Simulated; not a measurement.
**One shape, several levels: triplet AsH3**

Aim: a comparison of 6 runs (U-revPBE/STO-3G, UB3LYP/STO-3G, UBLYP/STO-3G, USVWN5/STO-3G, UCCSDT/STO-3G, UCCSD(T)/STO-3G) of triplet AsH3. 

The calculation is run with an electronic-structure code.

32 further runs of the same task are left out: 2 that didn't finish, 30 set aside as unsound or not needed.

### 1 The molecule

AsH3 has 4 atoms, charge 0, and is taken as a triplet. SMILES of the parent species: `[H][As]([H])[H]`. Geometry: a GFN2-xTB relaxation, a rough one for these elements and not checked as a minimum. That shape belongs to the parent species and isn't relaxed for this state.

Bond lengths: As1–H2 1.496 Å, As1–H3 1.496 Å, As1–H4 1.496 Å. Angles: H2–As1–H3 89.4°, H2–As1–H4 89.3°, H3–As1–H4 89.1°.

### 2 The energy at U-revPBE/STO-3G (run 1)

run.yaml

```yaml
crystal:
  periodic: [false, false, false]
  atoms:
    - symbol: As
      position_ang: [-0.004370, 0.005540, 0.655970]
    - symbol: H
      position_ang: [1.216520, -0.029700, -0.207950]
    - symbol: H
      position_ang: [-0.582780, 1.061080, -0.232340]
    - symbol: H
      position_ang: [-0.629370, -1.036930, -0.215680]
basis:
  gaussian: {orbitals: STO-3G}
total_charge: 0
magnetization: {spin_polarized: true, initial_magnetization: 2}
hamiltonian: {xc: {name: revPBE}}
accuracy: high
```

Launch:

```sh
$ dft run run.yaml --threads 1 --pin off --max-ram 2610MiB --events-out events.jsonl --progress --plain --runs-dir runs
```

What it wrote:

```text
Warning: RAYON_NUM_THREADS=1 ignored (pool sized by the plan → 1); use --threads N
Functional definition: revPBE
  name "revPBE"
  parameter kappa = 1.245
  parameter beta = 0.06672455060314922
  exchange = pbe_x(kappa = kappa, mu = beta*pi^2/3)
  correlation = pbe_c(beta = beta)
262 factors; integrals over basis functions are off by at most 5.9e-9 eV
mean field evaluation 1: about -60186.7881 eV, gradient 7.2e0 eV
mean field evaluation 2: about -60185.7277 eV, gradient 1.1e1 eV
mean field evaluation 4: about -60186.8370 eV, gradient 5.5e0 eV
mean field evaluation 8: about -60187.0346 eV, gradient 4.1e0 eV
mean field evaluation 16: about -60187.3044 eV, gradient 7.8e-8 eV
mean field evaluation 32: about -60187.3017 eV, gradient 5.7e-3 eV
mean field evaluation 64: about -60187.2621 eV, gradient 1.5e0 eV
mean field -60187.30435902 eV, -2211.8426387740 hartree, gradient 8.2e-8 eV, S^2 2.001611; 3 other end points of the search recorded, 0 dependent functions left out
reference -60187.30436100 eV, -2211.8426388464 hartree; 19, 17 occupied and 2, 4 virtual orbitals, 262 factors
Total energy: -60187.30436100 eV, -2211.8426388464 hartree
```

Wall time 5.4 s (1 thread of Arm Neoverse V1, shared host); peak memory 0.11 GiB.

### 3 The energy at UB3LYP/STO-3G (run 2)

input.yaml

```yaml
crystal:
  periodic: [false, false, false]
  atoms:
    - symbol: As
      position_ang: [-0.004370, 0.005540, 0.655970]
    - symbol: H
      position_ang: [1.216520, -0.029700, -0.207950]
    - symbol: H
      position_ang: [-0.582780, 1.061080, -0.232340]
    - symbol: H
      position_ang: [-0.629370, -1.036930, -0.215680]
basis:
  gaussian: {orbitals: STO-3G}
total_charge: 0
magnetization: {spin_polarized: true, initial_magnetization: 2}
hamiltonian: {xc: {name: B3LYP}}
accuracy: high
```

Launch:

```sh
$ dft run input.yaml --threads 1 --pin off --max-ram 2610MiB --events-out events.jsonl --progress --plain --runs-dir runs
```

What it wrote:

```text
Warning: RAYON_NUM_THREADS=1 ignored (pool sized by the plan → 1); use --threads N
Functional definition: B3LYP
  name "B3LYP"
  parameter a0 = 0.2
  parameter ax = 0.72
  parameter ac = 0.81
  exchange = (1 - a0 - ax)*slater_x + ax*b88_x + a0*exact_x
  correlation = (1 - ac)*vwn_rpa_c + ac*lyp_c
262 factors; integrals over basis functions are off by at most 5.9e-9 eV
mean field evaluation 1: about -60192.1872 eV, gradient 5.4e0 eV
mean field evaluation 2: about -60192.4646 eV, gradient 2.4e0 eV
mean field evaluation 4: about -60192.5261 eV, gradient 1.5e-1 eV
mean field evaluation 8: about -60192.5295 eV, gradient 4.2e-2 eV
mean field evaluation 16: about -60192.5406 eV, gradient 2.1e-2 eV
mean field evaluation 32: about -60192.5109 eV, gradient 1.2e0 eV
mean field evaluation 64: about -60192.5123 eV, gradient 4.2e-2 eV
mean field -60192.54091414 eV, -2212.0350786250 hartree, gradient 2.8e-8 eV, S^2 2.002321; 3 other end points of the search recorded, 0 dependent functions left out
reference -60192.54093707 eV, -2212.0350794677 hartree; 19, 17 occupied and 2, 4 virtual orbitals, 262 factors
Total energy: -60192.54093707 eV, -2212.0350794677 hartree
```

Wall time 5.7 s (1 thread of Arm Neoverse V1, shared host); peak memory 0.11 GiB.

### 4 A single-point energy at UBLYP/STO-3G (run 3)

in.yaml

```yaml
crystal:
  periodic: [false, false, false]
  atoms:
    - {symbol: As, position_ang: [-0.004370, 0.005540, 0.655970]}
    - {symbol: H, position_ang: [1.216520, -0.029700, -0.207950]}
    - {symbol: H, position_ang: [-0.582780, 1.061080, -0.232340]}
    - {symbol: H, position_ang: [-0.629370, -1.036930, -0.215680]}
basis:
  gaussian:
    orbitals: STO-3G
hamiltonian:
  xc: {name: BLYP}
accuracy: high
magnetization:
  spin_polarized: true
  initial_magnetization: 2
```

Launch:

```sh
$ dft run in.yaml --threads 1 --pin off --max-ram 2610MiB --events-out events.jsonl --progress --plain --runs-dir runs
```

What it wrote:

```text
Warning: RAYON_NUM_THREADS=1 ignored (pool sized by the plan → 1); use --threads N
Functional definition: BLYP
  name "BLYP"
  parameter beta = 0.0042
  parameter a = 0.04918
  parameter b = 0.132
  parameter c = 0.2533
  parameter d = 0.349
  exchange = b88_x(beta = beta)
  correlation = lyp_c(a = a, b = b, c = c, d = d)
262 factors; integrals over basis functions are off by at most 5.9e-9 eV
mean field evaluation 1: about -60189.0208 eV, gradient 7.6e0 eV
mean field evaluation 2: about -60187.8906 eV, gradient 1.2e1 eV
mean field evaluation 4: about -60189.1046 eV, gradient 5.4e0 eV
mean field evaluation 8: about -60189.2934 eV, gradient 4.1e0 eV
mean field evaluation 16: about -60189.5729 eV, gradient 1.4e-4 eV
mean field evaluation 32: about -60189.3047 eV, gradient 3.5e0 eV
mean field evaluation 64: about -60189.5498 eV, gradient 4.2e-2 eV
mean field -60189.57554888 eV, -2211.9261034617 hartree, gradient 8.9e-8 eV, S^2 2.001437; 6 other end points of the search recorded, 0 dependent functions left out
reference -60189.57558014 eV, -2211.9261046106 hartree; 19, 17 occupied and 2, 4 virtual orbitals, 262 factors
Total energy: -60189.57558014 eV, -2211.9261046106 hartree
```

Wall time 5.7 s (1 thread of Arm Neoverse V1, shared host); peak memory 0.11 GiB.

Runs 4 to 5 aren't shown in full; the table further down has their settings and results.

### 5 The energy at UCCSD(T)/STO-3G (run 6)

molecule.yaml

```yaml
crystal:
  periodic: [false, false, false]
  atoms:
    - symbol: As
      position_ang: [-0.004370, 0.005540, 0.655970]
    - symbol: H
      position_ang: [1.216520, -0.029700, -0.207950]
    - symbol: H
      position_ang: [-0.582780, 1.061080, -0.232340]
    - symbol: H
      position_ang: [-0.629370, -1.036930, -0.215680]
basis:
  gaussian: {orbitals: STO-3G}
magnetization: {spin_polarized: true, initial_magnetization: 2}
correlation: {method: ccsd_t, frozen_orbitals: {As: 9, H: 0}}
accuracy: high
scf: {omitted_lower_state_checks: [cluster_reference, increment]}
```

Launch:

```sh
$ dft run molecule.yaml --threads 1 --pin off --max-ram 2610MiB --events-out events.jsonl --progress --plain --runs-dir runs
```

What it wrote:

```text
Warning: RAYON_NUM_THREADS=1 ignored (pool sized by the plan → 1); use --threads N
[... 13 lines left out ...]
9 core orbitals not correlated: weight in the atoms' cores, before any rotation towards them, 1.000 or more for the frozen orbitals, at most 0.000 for the correlated occupied ones
[... 36 lines left out ...]
Total energy: -60157.02576725 eV, -2210.7299210497 hartree
Checks for a lower state left out: cluster_reference, increment
```

Run time: 0.44 s. Hardware: 1 thread of Arm Neoverse V1, shared host.

### 6 The series

```csv
run,level,frozen core orbitals,energy (Eh),⟨S²⟩,wall time
1,U-revPBE/STO-3G,–,-2211.842639,2.002,5.4 s
2,UB3LYP/STO-3G,–,-2212.035079,2.002,5.7 s
3,UBLYP/STO-3G,–,-2211.926105,2.001,5.7 s
4,USVWN5/STO-3G,–,-2208.491825,2.001,2.8 s
5,UCCSDT/STO-3G,9,-2210.730963,2.011,0.94 s
6,UCCSD(T)/STO-3G,9,-2210.729921,2.011,0.44 s
```

### 7 What came out

| quantity | value |
| --- | --- |
| run 6: total energy | -2210.72992 Eh |
| run 6: correlation energy (9 core orbitals frozen) | -48.5 mEh |
| run 6: (T) correction | -0.81 mEh |
| run 6: ⟨S²⟩ of the reference determinant | 2.011 |
| run 6: T1 diagnostic | 0.020 |

Totals of different functionals can't be ranked against each other. In runs 1, 2, 3, 4, 5, 6 the basis is minimal, so the values are rough. All runs together took 21 s, the longest 5.7 s.
